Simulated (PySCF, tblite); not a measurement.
**C₇H₉GeNS: geometry, infrared bands and NMR shifts**

Wanted: the infrared bands and NMR shifts of C₇H₉GeNS (`CC#[C][GeH2][S][C@@H]1C[C@@H]1C#N`), by calculation.

Computed with tblite 0.8.0 and PySCF 2.14.0, with density-fitted response routines of our own, on a single molecule in the gas phase. Atoms are numbered from 0 throughout.

## 1. The molecule as given

19 atoms, charge 0, multiplicity 1; geometry from: force field or distance geometry start.

Bonds of the start (Å): C0–C1 1.48, C1–C2 1.22, C2–Ge3 1.89, Ge3–S4 2.19, S4–C5 1.81, C5–C6 1.53, C6–C7 1.52, C7–C8 1.47, C8–N9 1.14, C7–C5 1.51, C0–H10 1.10, C0–H11 1.11, C0–H12 1.10, Ge3–H13 1.56, Ge3–H14 1.56, C5–H15 1.12, C6–H16 1.11, C6–H17 1.10, C7–H18 1.11.

## 2. Relaxing the molecule with GFN2-xTB

Job settings and geometry (Å):

```
{"job": {"kind": "relax", "xc": "GFN2-xTB", "basis": "xTB"}, "charge": 0, "multiplicity": 1}
C      3.502000     1.414000     0.086900
C      2.620800     0.229900     0.141600
C      1.934900    -0.775100     0.205500
Ge     0.858700    -2.331900     0.287900
S     -1.259100    -1.782300     0.156800
C     -1.628300    -0.100700     0.704300
C     -3.118200     0.215700     0.569100
C     -2.093000     0.946800    -0.281100
C     -2.016300     0.557500    -1.693900
N     -1.978900     0.258500    -2.792500
H      3.567100     1.801000    -0.941400
H      3.048100     2.186000     0.742900
H      4.498000     1.198700     0.493600
H      1.217900    -3.095700     1.597600
H      1.155300    -3.297600    -0.896900
H     -1.066500     0.332400     1.567100
H     -3.738800    -0.507500     0.002800
H     -3.541800     0.733200     1.441300
H     -1.971700     2.026300    -0.059300
```

The run is started by

```sh
$ OMP_NUM_THREADS=1 python probes_run.py task.json out
```

One launch serves the whole session: the jobs run in the order shown.

The program printed:

```text
step      E/eV     max force
  0    -749.48488    2.007
  1    -749.56513    3.469
  2    -749.67658    1.193
  3    -749.71395    0.667
  4    -749.72898    1.486
  5    -749.75334    0.522
  6    -749.76940    0.433
  7    -749.78729    0.278
  8    -749.79363    0.229
  9    -749.80260    0.252
 10    -749.80995    0.221
 11    -749.81771    0.207
 12    -749.82367    0.170
 13    -749.82904    0.200
 14    -749.83448    0.269
 15    -749.84090    0.262
 16    -749.84685    0.173
 17    -749.85149    0.185
 18    -749.85554    0.171
 19    -749.85978    0.148
 20    -749.86446    0.174
 21    -749.86921    0.169
 22    -749.87323    0.152
 23    -749.87631    0.152
 24    -749.87879    0.120
 25    -749.88125    0.128
 26    -749.88419    0.164
 27    -749.88736    0.165
 28    -749.88995    0.120
 29    -749.89177    0.097
 30    -749.89329    0.100
 31    -749.89491    0.142
 32    -749.89668    0.158
 33    -749.89826    0.126
 34    -749.89942    0.076
 35    -749.90031    0.087
 36    -749.90109    0.088
 37    -749.90174    0.060
 38    -749.90220    0.061
 39    -749.90256    0.062
 40    -749.90296    0.083
 41    -749.90343    0.090
 42    -749.90394    0.066
 43    -749.90443    0.053
 44    -749.90491    0.050
 45    -749.90542    0.057
 46    -749.90595    0.061
 47    -749.90653    0.059
 48    -749.90717    0.061
 49    -749.90790    0.081
 50    -749.90876    0.085
 51    -749.90976    0.081
 52    -749.91093    0.080
 53    -749.91227    0.106
 54    -749.91369    0.093
 55    -749.91505    0.091
 56    -749.91632    0.084
 57    -749.91770    0.089
 58    -749.91937    0.107
 59    -749.92155    0.154
 60    -749.92393    0.157
 61    -749.92619    0.105
 62    -749.92815    0.111
 63    -749.93001    0.099
 64    -749.93178    0.115
 65    -749.93340    0.099
 66    -749.93473    0.083
 67    -749.93581    0.066
 68    -749.93671    0.071
 69    -749.93749    0.064
 70    -749.93794    0.050
 71    -749.93833    0.080
 72    -749.93869    0.051
 73    -749.93915    0.060
 74    -749.93961    0.067
 75    -749.94020    0.053
 76    -749.94089    0.070
 77    -749.94168    0.070
 78    -749.94254    0.070
 79    -749.94338    0.073
 80    -749.94410    0.060
 81    -749.94466    0.061
 82    -749.94527    0.062
 83    -749.94603    0.077
 84    -749.94696    0.075
 85    -749.94778    0.059
 86    -749.94834    0.050
 87    -749.94872    0.050
 88    -749.94911    0.051
 89    -749.94954    0.049
 90    -749.94999    0.050
 91    -749.95036    0.048
 92    -749.95069    0.053
 93    -749.95103    0.045
 94    -749.95155    0.053
 95    -749.95217    0.058
 96    -749.95288    0.059
 97    -749.95341    0.046
 98    -749.95377    0.042
 99    -749.95410    0.046
100    -749.95457    0.067
101    -749.95534    0.105
102    -749.95655    0.121
103    -749.95827    0.147
104    -749.96045    0.233
105    -749.96295    0.124
106    -749.96472    0.258
107    -749.96552    0.178
108    -749.96625    0.094
109    -749.96665    0.146
110    -749.96694    0.140
111    -749.96767    0.161
112    -749.96861    0.092
113    -749.96953    0.078
114    -749.97078    0.090
115    -749.97178    0.087
116    -749.97339    0.164
117    -749.97406    0.286
118    -749.97690    0.147
119    -749.97903    0.100
120    -749.98172    0.125
121    -749.98412    0.145
122    -749.98664    0.175
123    -749.98908    0.148
124    -749.99091    0.494
125    -749.99319    0.264
126    -749.99568    0.093
127    -749.99740    0.080
128    -749.99896    0.079
129    -750.00013    0.071
130    -750.00111    0.065
131    -750.00191    0.057
132    -750.00257    0.044
133    -750.00305    0.076
134    -750.00340    0.091
135    -750.00368    0.078
136    -750.00389    0.051
137    -750.00404    0.027
138    -750.00414    0.019
139    -750.00421    0.019
140    -750.00426    0.016
141    -750.00430    0.014
142    -750.00434    0.017
143    -750.00439    0.020
144    -750.00446    0.022
145    -750.00455    0.025
146    -750.00466    0.026
147    -750.00480    0.028
148    -750.00497    0.034
149    -750.00514    0.032
150    -750.00528    0.025
151    -750.00537    0.019
152    -750.00544    0.020
153    -750.00552    0.025
154    -750.00561    0.027
155    -750.00573    0.042
156    -750.00588    0.051
157    -750.00609    0.051
158    -750.00641    0.053
159    -750.00685    0.055
160    -750.00739    0.059
161    -750.00795    0.055
162    -750.00851    0.063
163    -750.00891    0.081
164    -750.00941    0.061
165    -750.00999    0.041
166    -750.01062    0.060
167    -750.01137    0.090
168    -750.01234    0.096
169    -750.01362    0.074
170    -750.01490    0.082
171    -750.01465    0.180
172    -750.01649    0.107
173    -750.01720    0.072
174    -750.01834    0.065
175    -750.01970    0.156
176    -750.02031    0.060
177    -750.02093    0.075
178    -750.02165    0.051
179    -750.02215    0.142
180    -750.02274    0.136
181    -750.02326    0.090
182    -750.02352    0.070
183    -750.02382    0.058
184    -750.02413    0.077
185    -750.02443    0.053
186    -750.02479    0.082
187    -750.02513    0.052
188    -750.02546    0.054
189    -750.02583    0.070
190    -750.02607    0.065
191    -750.02636    0.054
192    -750.02652    0.062
193    -750.02668    0.027
194    -750.02681    0.029
195    -750.02705    0.029
196    -750.02723    0.031
197    -750.02733    0.049
198    -750.02740    0.049
199    -750.02750    0.029
200    -750.02757    0.018
201    -750.02764    0.026
202    -750.02767    0.025
203    -750.02770    0.013
204    -750.02773    0.016
205    -750.02775    0.011
206    -750.02776    0.008
```

The steps of the relaxation: (not every step is listed)

```
step  energy from step 0 (eV)  largest force (eV/Å)
   0                   0.0000                2.0071
   1                  -0.0802                3.4694
   2                  -0.1917                1.1934
   3                  -0.2291                0.6673
   4                  -0.2441                1.4861
   5                  -0.2685                0.5222
   6                  -0.2845                0.4326
   7                  -0.3024                0.2776
   8                  -0.3088                0.2289
  27                  -0.4025                0.1654
  46                  -0.4211                0.0612
  65                  -0.4485                0.0994
  84                  -0.4621                0.0753
 103                  -0.4734                0.1472
 122                  -0.5018                0.1746
 141                  -0.5194                0.0142
 160                  -0.5225                0.0593
 179                  -0.5373                0.1418
 198                  -0.5425                0.0493
 201                  -0.5428                0.0260
 202                  -0.5428                0.0249
 203                  -0.5428                0.0127
 204                  -0.5429                0.0157
 205                  -0.5429                0.0112
 206                  -0.5429                0.0081
```

Distances of close pairs at the start and the end, largest changes first:

```
   bond  before (Å)  after (Å)  change (Å)
Ge3–H14       1.557      1.499      -0.058
  C7–C8       1.467      1.419      -0.049
Ge3–H13       1.558      1.514      -0.044
  C5–C6       1.529      1.488      -0.041
  C0–C1       1.477      1.442      -0.035
 C5–H15       1.117      1.083      -0.034
 C6–H16       1.109      1.080      -0.028
 Ge3–S4       2.192      2.218      +0.026
```

The end geometry stands in the next job.

## 3. Infrared spectrum with GFN2-xTB

Job settings and geometry (Å):

```
{"job": {"kind": "ir", "xc": "GFN2-xTB", "basis": "xTB"}, "charge": 0, "multiplicity": 1}
C      2.920245     1.492717    -0.555456
C      2.272186     0.263903    -0.168689
C      1.743321    -0.770338     0.159429
Ge     0.709746    -2.318890     0.488211
S     -1.334568    -2.026185    -0.320398
C     -1.817486    -0.650146     0.736312
C     -2.931065     0.228431     0.286498
C     -1.527602     0.783479     0.341706
C     -0.857782     1.084376    -0.872258
N     -0.322601     1.357876    -1.846629
H      2.267792     2.029772    -1.244136
H      3.111071     2.113745     0.319385
H      3.864584     1.275047    -1.052967
H      0.609391    -2.534281     1.983518
H      1.295241    -3.528130    -0.177164
H     -1.742753    -0.883288     1.791594
H     -3.343823     0.039792    -0.693733
H     -3.648267     0.581155     1.012827
H     -1.277433     1.470217     1.144375
```

The program printed:

```text
mode    cm-1     km/mol
  1      21.1      2.32
  2      53.1      1.62
  3      67.9      3.20
  4      92.3      0.21
  5      94.3      1.13
  6     111.9      4.81
  7     136.8      4.54
  8     189.0      2.83
  9     212.1     15.51
 10     280.2      4.16
 11     307.2      1.10
 12     311.2      4.31
 13     322.4     15.10
 14     395.7     30.24
 15     427.5     45.90
 16     441.2     56.55
 17     526.2      2.07
 18     558.8      1.11
 19     616.8     36.84
 20     664.2    166.23
 21     665.9    214.69
 22     795.7    220.22
 23     811.7      2.76
 24     854.6      3.48
 25     939.1      4.12
 26     999.8      4.15
 27    1012.0      6.20
 28    1016.2      4.28
 29    1033.5     17.97
 30    1057.1      0.68
 31    1069.3      0.46
 32    1071.4      0.25
 33    1101.2      1.41
 34    1189.3      7.77
 35    1255.2     12.03
 36    1362.9     11.31
 37    1376.6      8.06
 38    1439.5      6.05
 39    1441.2     10.19
 40    1445.9      8.23
 41    1881.2    325.88
 42    2004.7    376.40
 43    2295.4    182.85
 44    2395.9    179.46
 45    3006.2     15.89
 46    3008.5      4.81
 47    3012.9     15.84
 48    3013.9      6.28
 49    3021.5     14.44
 50    3084.1     11.65
 51    3104.7     10.68
```

The strongest bands and the atoms that carry them (share of the mass-weighted mode):

```
cm⁻¹  km/mol                                  atoms
 441    56.5  S4 22 %, Ge3 20 %, H14 16 %, H13 15 %
 664   166.2             H13 46 %, C5 22 %, S4 12 %
 666   214.7   H13 28 %, H14 25 %, C5 19 %, S4 12 %
 796   220.2                     H13 50 %, H14 47 %
1881   325.9                               H13 92 %
2005   376.4                               H14 92 %
2295   182.8                       C1 55 %, C2 44 %
2396   179.5                       C8 60 %, N9 39 %
```

## 4. NMR shieldings: PBE0/pcSseg-1

Settings changed since step 3:

```diff
@@ -1,2 +1,2 @@
-{"job": {"kind": "ir", "xc": "GFN2-xTB", "basis": "xTB"}, "charge": 0, "multiplicity": 1}
+{"job": {"kind": "nmr", "xc": "PBE0", "basis": "pcSseg-1"}, "charge": 0, "multiplicity": 1}
 C      2.920245     1.492717    -0.555456
```

Level: GIAO PBE0/pcSseg-1 NMR shielding, non-relativistic, gas phase.

The program printed:

```text
coarse grid: 77360 points
cycle   1  E = -2800.8309852366  dE =  8.412e-01  |g| = 1.021e+00  |ddm| = 4.649e+00
cycle   2  E = -2800.6756177990  dE =  1.554e-01  |g| = 1.308e+00  |ddm| = 1.764e+00
cycle   3  E = -2800.9167331561  dE = -2.411e-01  |g| = 4.165e-01  |ddm| = 1.205e+00
cycle   4  E = -2800.9521196110  dE = -3.539e-02  |g| = 9.570e-02  |ddm| = 3.267e-01
cycle   5  E = -2800.9536772760  dE = -1.558e-03  |g| = 2.103e-02  |ddm| = 9.599e-02
cycle   6  E = -2800.9537549313  dE = -7.766e-05  |g| = 1.180e-02  |ddm| = 2.304e-02
cycle   7  E = -2800.9537878425  dE = -3.291e-05  |g| = 2.714e-03  |ddm| = 1.063e-02
cycle   8  E = -2800.9537896507  dE = -1.808e-06  |g| = 5.361e-04  |ddm| = 3.022e-03
final grid: 162584 points
cycle   9  E = -2800.9538131794  dE =  9.235e-09  |g| = 7.260e-04  |ddm| = 2.514e-03
cycle  10  E = -2800.9538129808  dE =  1.986e-07  |g| = 1.185e-03  |ddm| = 1.670e-03
cycle  11  E = -2800.9538132921  dE = -3.113e-07  |g| = 2.566e-04  |ddm| = 1.025e-03
cycle  12  E = -2800.9538133071  dE = -1.500e-08  |g| = 2.761e-05  |ddm| = 1.942e-04
cycle  13  E = -2800.9538133073  dE = -1.937e-10  |g| = 4.963e-06  |ddm| = 3.705e-05
converged SCF energy = -2800.9538133073

GIAO shielding tensors (ppm)
atom      isotropic    diamagn.    paramagn.     s11        s22        s33       span
  0 C      180.021     252.658     -72.637    169.365    172.637    198.062     28.697
  1 C       66.302     272.652    -206.350    -33.787    -25.711    258.403    292.190
  2 C      105.501     273.707    -168.206     17.829     32.002    266.671    248.842
  3 Ge    1463.997    2756.562   -1292.565   1355.152   1461.310   1575.529    220.377
  4 S      606.386    1057.703    -451.317    499.309    529.305    790.545    291.236
  5 C      160.377     251.684     -91.308    127.972    150.818    202.340     74.367
  6 C      168.758     259.910     -91.152    141.283    167.199    197.791     56.508
  7 C      177.455     250.369     -72.914    141.513    171.811    219.041     77.528
  8 C       61.836     262.838    -201.002    -58.657    -45.966    290.130    348.787
  9 N      -32.110     342.763    -374.873   -211.863   -184.905    300.437    512.300
 10 H       28.985      32.966      -3.981     23.083     29.519     34.352     11.270
 11 H       29.767      29.367       0.400     24.973     27.608     36.720     11.747
 12 H       29.663      25.497       4.166     24.274     27.484     37.231     12.957
 13 H       26.653      29.555      -2.902     19.923     21.793     38.244     18.321
 14 H       26.751      28.466      -1.715     19.463     21.252     39.539     20.076
 15 H       29.545      32.151      -2.606     22.192     27.764     38.680     16.488
 16 H       30.705      32.038      -1.333     25.050     28.945     38.121     13.071
 17 H       30.362      31.193      -0.831     24.585     25.462     41.038     16.453
 18 H       30.125      32.319      -2.194     23.613     26.845     39.916     16.303
```

It took 2 min on 1 thread of Arm Neoverse N1, shared host; peak memory 1.1 GiB.

Shifts follow as δ = σ(reference) − σ, with reference shieldings (ppm) from runs at the same level and on the same kind of geometry: ¹H TMS 31.72, ¹³C TMS 186.9, ¹⁵N NH3 267.7, ³³S CS2 504, ⁷³Ge GeMe4 1331. The references are single molecules in the gas phase, so shifts against H2O, NH3, PH3, H3PO4 or CFCl3 are not on the usual liquid scales and can be off by tens of ppm. Atoms listed in one row are averaged.

```
        atoms                               environment  σ (ppm)  δ (ppm)
           C8                            nitrile carbon     61.8    125.1
           C1                             alkyne carbon     66.3    120.6
           C2                             alkyne carbon    105.5     81.4
           C5                three-membered-ring carbon    160.4     26.5
           C6                three-membered-ring carbon    168.8     18.2
           C7                three-membered-ring carbon    177.5      9.5
           C0                 propargylic methyl carbon    180.0      6.9
          H13    hydrogen on a germanium bonded to C, S    26.65     5.06
          H14    hydrogen on a germanium bonded to C, S    26.75     4.97
H10, H11, H12   hydrogen on a propargylic methyl carbon    29.47     2.25
          H15  hydrogen on a three-membered-ring carbon    29.55     2.17
          H18  hydrogen on a three-membered-ring carbon    30.12     1.59
          H17  hydrogen on a three-membered-ring carbon    30.36     1.36
          H16  hydrogen on a three-membered-ring carbon    30.71     1.01
          Ge3             germanium bonded to C, S, 2 H     1464     -133
           S4                    sulfur bonded to C, Ge      606     -103
           N9                          nitrile nitrogen    -32.1    299.8
```

Charges from the same density, by scheme (e):

```
atoms  Mulliken    IAO  Hirshfeld  ESP fit
   C0     -0.16  -0.44      -0.10    -0.49
   C1     -0.22   0.03      -0.02     0.15
   C2     -0.39  -0.38      -0.20    -0.33
  Ge3      0.46   0.62       0.34     0.32
   S4     -0.11  -0.13      -0.07    -0.20
   C5     -0.33  -0.21      -0.04    -0.07
   C6     -0.09  -0.26      -0.07    -0.41
   C7     -0.23  -0.18      -0.03    -0.17
   C8      0.18   0.15       0.08     0.38
   N9     -0.27  -0.26      -0.22    -0.45
```

Mayer bond orders: C0–C1 1.17, C1–C2 2.76, C2–Ge3 0.85, Ge3–S4 0.96, S4–C5 1.03, C5–C6 0.95, C6–C7 0.92, C7–C8 1.03, C8–N9 2.99, C7–C5 0.87.

Ring of atoms C5, C6, C7: NICS(0) -43.3, NICS(1) -8.7, NICS(1)zz -20.5 ppm (means of both faces).

The two faces differ (NICS(1)zz -17.2 and -23.9 ppm).

In rings of three or four atoms NICS is ruled by the nearby σ bonds, so it says little on aromaticity.

## 5. Outcome

```
                                                              quantity                                         value
                             strongest single infrared mode (GFN2-xTB)                         2005 cm⁻¹, 376 km/mol
                                          zero-point energy (GFN2-xTB)                                 82.3 kcal/mol
                                ¹³C shifts against TMS (PBE0/pcSseg-1)  125.1, 120.6, 81.4, 26.5, 18.2, 9.5, 6.9 ppm
¹H shifts against TMS (PBE0/pcSseg-1, means over atoms taken as alike)  5.06, 4.97, 2.25, 2.17, 1.59, 1.36, 1.01 ppm
                             ⁷³Ge shifts against GeMe4 (PBE0/pcSseg-1)                                      -133 ppm
                                ³³S shifts against CS2 (PBE0/pcSseg-1)                                      -103 ppm
                                ¹⁵N shifts against NH3 (PBE0/pcSseg-1)                                     299.8 ppm
```

What this shows: Over 206 steps the energy fell by 0.543 eV; of the close pairs, Ge3–H14 changed most, 1.557 to 1.499 Å. No mode is imaginary among the 51: a minimum at this level. The strongest single mode, at 2005 cm⁻¹, moves mainly H14. Unscaled tight-binding wavenumbers are off by several per cent, some by more. Its intensities can rank the bands wrongly. C8 (nitrile carbon) lies farthest downfield among carbon, at 125.1 ppm; typical of a nitrile. At PBE0/pcSseg-1: Shielding is most anisotropic at N9 (span 512 ppm, paramagnetic term -375 ppm). Spin-orbit coupling is left out, which matters for shieldings and couplings at and beside the heavy atoms.
